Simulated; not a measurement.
# Filling a jellium sphere with rs = 3.93 bohr, 36 to 39 electrons, part 2 of 2

a radial solver, non-relativistic spin-polarised Kohn-Sham, LDA (Slater exchange, Perdew-Wang correlation), spherically averaged shells. Earlier steps stand in the parts before.

### 5 39 electrons

Trying: add 2p down. The run's settings:

```ini
kind = jellium
xc = PW
rs = 3.93  # bohr
electrons = 39
background = 39  # e
configuration = 1s2 1p6 1d10 2s2 1f14 2p(up 3, down 2)
```

Main fields of the result record, rounded:

```text
{
  "status": "converged",
  "energy_total [hartree]": -2.73548458,
  "energy_kinetic [hartree]": 2.554678,
  "energy_external [hartree]": -135.643,
  "energy_hartree [hartree]": 67.23973,
  "energy_xc [hartree]": -5.362082,
  "energy_background [hartree]": 68.47516,
  "orbitals [level, occupation, hartree, mean radius in bohr]": [
    ["1s up", 1, -0.199662, 8.39919],
    ["1p up", 3, -0.181442, 9.57135],
    ["1d up", 5, -0.156538, 10.3909],
    ["2s up", 1, -0.13769, 7.97327],
    ["1f up", 7, -0.126143, 11.0594],
    ["2p up", 3, -0.100861, 9.303],
    ["1s down", 1, -0.197709, 8.56193],
    ["1p down", 3, -0.18024, 9.64059],
    ["1d down", 5, -0.155716, 10.4155],
    ["2s down", 1, -0.134494, 7.90237],
    ["1f down", 7, -0.125474, 11.0642],
    ["2p down", 2, -0.0980335, 9.36672]
  ],
  "r2_mean [bohr^2]": 111.6759,
  "mag [bohr magneton]": 1,
  "err": 1.2e-09,
  "spill_out [electrons]": 4.806481
}
```

Trying: add 1g up. Changed: configuration = 1s2 1p6 1d10 2s2 1f14 2p(up 3, down 1) 1g(up 1, down 0).

Result:

```text
{
  "status": "converged",
  "energy_total [hartree]": -2.72852488,
  "energy_kinetic [hartree]": 2.583828,
  "energy_external [hartree]": -135.6756,
  "energy_hartree [hartree]": 67.26711,
  "energy_xc [hartree]": -5.379003,
  "energy_background [hartree]": 68.47516,
  "orbitals [level, occupation, hartree, mean radius in bohr]": [
    ["1s up", 1, -0.202017, 8.06025],
    ["1p up", 3, -0.182144, 9.42813],
    ["1d up", 5, -0.156446, 10.3314],
    ["2s up", 1, -0.142014, 8.07736],
    ["1f up", 7, -0.125688, 11.0369],
    ["2p up", 3, -0.104082, 9.21227],
    ["1g up", 1, -0.0905244, 11.6682],
    ["1s down", 1, -0.196837, 8.36259],
    ["1p down", 3, -0.178452, 9.54815],
    ["1d down", 5, -0.153425, 10.3667],
    ["2s down", 1, -0.134897, 7.92514],
    ["1f down", 7, -0.122885, 11.0403],
    ["2p down", 1, -0.0975112, 9.34467]
  ],
  "r2_mean [bohr^2]": 111.5203,
  "mag [bohr magneton]": 3,
  "err": 3.4e-10,
  "spill_out [electrons]": 4.685075
}
```

Trying: add 1g down. Changed: configuration = 1s2 1p6 1d10 2s2 1f14 2p(up 3, down 1) 1g(up 0, down 1).

Result:

```text
{
  "status": "converged",
  "energy_total [hartree]": -2.72724607,
  "energy_kinetic [hartree]": 2.584269,
  "energy_external [hartree]": -135.675,
  "energy_hartree [hartree]": 67.26642,
  "energy_xc [hartree]": -5.378109,
  "energy_background [hartree]": 68.47516,
  "orbitals [level, occupation, hartree, mean radius in bohr]": [
    ["1s up", 1, -0.201338, 7.98739],
    ["1p up", 3, -0.181091, 9.3867],
    ["1d up", 5, -0.155158, 10.3102],
    ["2s up", 1, -0.141361, 8.11877],
    ["1f up", 7, -0.124269, 11.0291],
    ["2p up", 3, -0.103471, 9.23031],
    ["1s down", 1, -0.197691, 8.43085],
    ["1p down", 3, -0.179625, 9.58419],
    ["1d down", 5, -0.154796, 10.3852],
    ["2s down", 1, -0.135507, 7.89336],
    ["1f down", 7, -0.12437, 11.0471],
    ["2p down", 1, -0.0981841, 9.33323],
    ["1g down", 1, -0.0892746, 11.6617]
  ],
  "r2_mean [bohr^2]": 111.5226,
  "mag [bohr magneton]": 1,
  "err": 2.8e-10,
  "spill_out [electrons]": 4.68386
}
```

Trying: move 2p down to 1g up: the same state as a run above.

Trying: move 2p down to 1g down: the same state as a run above.

Trying: move 2p up to 1g up. Changed: configuration = 1s2 1p6 1d10 2s2 1f14 2p(up 2, down 2) 1g(up 1, down 0).

Result:

```text
{
  "status": "converged",
  "energy_total [hartree]": -2.72492394,
  "energy_kinetic [hartree]": 2.582265,
  "energy_external [hartree]": -135.6703,
  "energy_hartree [hartree]": 67.2621,
  "energy_xc [hartree]": -5.374185,
  "energy_background [hartree]": 68.47516,
  "orbitals [level, occupation, hartree, mean radius in bohr]": [
    ["1s up", 1, -0.200002, 8.23615],
    ["1p up", 3, -0.181006, 9.50487],
    ["1d up", 5, -0.155737, 10.3582],
    ["2s up", 1, -0.139168, 7.97893],
    ["1f up", 7, -0.125145, 11.0423],
    ["2p up", 2, -0.101387, 9.26029],
    ["1g up", 1, -0.0900164, 11.6653],
    ["1s down", 1, -0.199238, 8.16475],
    ["1p down", 3, -0.179893, 9.46601],
    ["1d down", 5, -0.154408, 10.3383],
    ["2s down", 1, -0.138537, 8.01656],
    ["1f down", 7, -0.123692, 11.035],
    ["2p down", 2, -0.100748, 9.2751]
  ],
  "r2_mean [bohr^2]": 111.5431,
  "mag [bohr magneton]": 1,
  "err": 1.5e-09,
  "spill_out [electrons]": 4.693544
}
```

The cation, at the same background. Changed: electrons = 38, configuration = 1s2 1p6 1d10 2s2 1f14 2p(up 3, down 1).

Result:

```text
{
  "status": "converged",
  "energy_total [hartree]": -2.60432877,
  "energy_kinetic [hartree]": 2.530563,
  "energy_external [hartree]": -132.9361,
  "energy_hartree [hartree]": 64.58361,
  "energy_xc [hartree]": -5.257553,
  "energy_background [hartree]": 68.47516,
  "orbitals [level, occupation, hartree, mean radius in bohr]": [
    ["1s up", 1, -0.270627, 8.08996],
    ["1p up", 3, -0.250917, 9.39615],
    ["1d up", 5, -0.225055, 10.2638],
    ["2s up", 1, -0.209306, 7.95443],
    ["1f up", 7, -0.1939, 10.9392],
    ["2p up", 3, -0.170732, 9.04865],
    ["1s down", 1, -0.266263, 8.45151],
    ["1p down", 3, -0.248318, 9.54935],
    ["1d down", 5, -0.223326, 10.3179],
    ["2s down", 1, -0.202558, 7.77312],
    ["1f down", 7, -0.192513, 10.9505],
    ["2p down", 1, -0.164583, 9.15602]
  ],
  "r2_mean [bohr^2]": 108.9447,
  "mag [bohr magneton]": 2,
  "err": 1.9e-09,
  "spill_out [electrons]": 4.06452
}
```

The anion, at the same background. Changed: electrons = 40, configuration = 1s2 1p6 1d10 2s2 1f14 2p6.

Result:

```text
{
  "status": "converged",
  "energy_total [hartree]": -2.8010963,
  "energy_kinetic [hartree]": 2.571148,
  "energy_external [hartree]": -138.2626,
  "energy_hartree [hartree]": 69.87753,
  "energy_xc [hartree]": -5.462356,
  "energy_background [hartree]": 68.47516,
  "orbitals [level, occupation, hartree, mean radius in bohr]": [
    ["1s up", 1, -0.13131, 8.6573],
    ["1p up", 3, -0.114236, 9.7223],
    ["1d up", 5, -0.0901199, 10.5064],
    ["2s up", 1, -0.0685965, 8.03967],
    ["1f up", 7, -0.0603921, 11.1761],
    ["2p up", 3, -0.0335928, 9.62691],
    ["1s down", 1, -0.13131, 8.6573],
    ["1p down", 3, -0.114236, 9.7223],
    ["1d down", 5, -0.0901199, 10.5064],
    ["2s down", 1, -0.0685965, 8.03967],
    ["1f down", 7, -0.0603921, 11.1761],
    ["2p down", 3, -0.0335928, 9.62691]
  ],
  "r2_mean [bohr^2]": 114.6694,
  "mag [bohr magneton]": 0,
  "err": 2.1e-10,
  "spill_out [electrons]": 5.636209
}
```

| candidate | configuration | above the lowest (eV) |
| --- | --- | --- |
| add 2p down | 1s2 1p6 1d10 2s2 1f14 2p(up 3, down 2) | lowest |
| add 1g up | 1s2 1p6 1d10 2s2 1f14 2p(up 3, down 1) 1g(up 1, down 0) | 0.189 |
| add 1g down | 1s2 1p6 1d10 2s2 1f14 2p(up 3, down 1) 1g(up 0, down 1) | 0.224 |
| move 2p down to 1g up | 1s2 1p6 1d10 2s2 1f14 2p(up 3, down 1) 1g(up 1, down 0) | 0.189 |
| move 2p down to 1g down | 1s2 1p6 1d10 2s2 1f14 2p(up 3, down 1) 1g(up 0, down 1) | 0.224 |
| move 2p up to 1g up | 1s2 1p6 1d10 2s2 1f14 2p(up 2, down 2) 1g(up 1, down 0) | 0.287 |

Lowest: 1s2 1p6 1d10 2s2 1f14 2p(up 3, down 2).

From the same record, its empty bound levels (hartree) and its density (bohr, e/bohr³):

```text
empty: [["1g up", -0.091127], ["2d up", -0.062763], ["3s up", -0.054886], ["1g down", -0.090489], ["2d down", -0.060843], ["3s down", -0.053145]]
r: [0.4227, 1.485, 2.547, 3.609, 4.671, 5.734, 6.796, 7.858, 8.92, 9.982, 11.04, 12.11, 13.17, 14.23, 15.29, 16.36, 17.42, 18.48, 19.54, 20.6]
n: [0.003261, 0.003533, 0.003939, 0.004229, 0.004252, 0.004066, 0.0039, 0.003955, 0.004189, 0.004272, 0.003819, 0.002776, 0.001595, 0.0007455, 0.0003059, 0.0001147, 4.122e-05, 1.436e-05, 4.921e-06, 1.667e-06]
```

### 6 Collected

| N | configuration | unpaired | E/N (eV) | ionisation (eV) | affinity (eV) | second difference (eV) | spill-out (e) |
| --- | --- | --- | --- | --- | --- | --- | --- |
| 36 | 1s2 1p6 1d10 2s2 1f14 2p(up 2, down 0) | 2 | -1.912 | 3.68 | 1.81 | -0.033 | 4.29 |
| 37 | 1s2 1p6 1d10 2s2 1f14 2p(up 3, down 0) | 3 | -1.915 | 3.72 | 1.64 | 0.217 | 4.44 |
| 38 | 1s2 1p6 1d10 2s2 1f14 2p(up 3, down 1) | 2 | -1.911 | 3.51 | 1.72 | -0.044 | 4.63 |
| 39 | 1s2 1p6 1d10 2s2 1f14 2p(up 3, down 2) | 1 | -1.909 | 3.57 | 1.79 | - | 4.81 |

The second difference is E(N+1) + E(N-1) - 2E(N) of neutral clusters.

Density of N = 39:

r (bohr), 1000 × density and a bar:
```
     0.42       3.26 #######################
     2.02       3.73 ##########################
     3.61       4.23 ##############################
     5.20       4.17 #############################
     6.80       3.90 ###########################
     8.39       4.07 #############################
     9.98       4.27 ##############################
    11.58       3.35 ########################
    13.17       1.59 ###########
    14.76       0.48 ###
    16.36       0.11 #
    17.95       0.02 
    19.54       0.00 
    21.14       0.00
```

### 7 Summary of results

The summary covers parts 1 to 2.

| quantity | value |
| --- | --- |
| closed shells at N | none in this range |
| largest second difference | 0.217 eV at N = 37 (of N = 36 to 38) |
| most unpaired electrons | 3 at N = 37 |
| ionisation energies | 3.51 to 3.72 eV |
| configuration at N = 39 | 1s2 1p6 1d10 2s2 1f14 2p(up 3, down 2) |

**Reading.** No closed-shell configuration falls in this range; the second difference peaks at N = 37, where a shell is half full. Among the lowest states kept at each count, up to 3 electrons are unpaired (N = 37), since exchange favours parallel spins. The ions keep the filling of the neutral cluster, less or plus one electron, without a search of their own. Only a few candidates are tried at each count, so a lower state may have been missed.
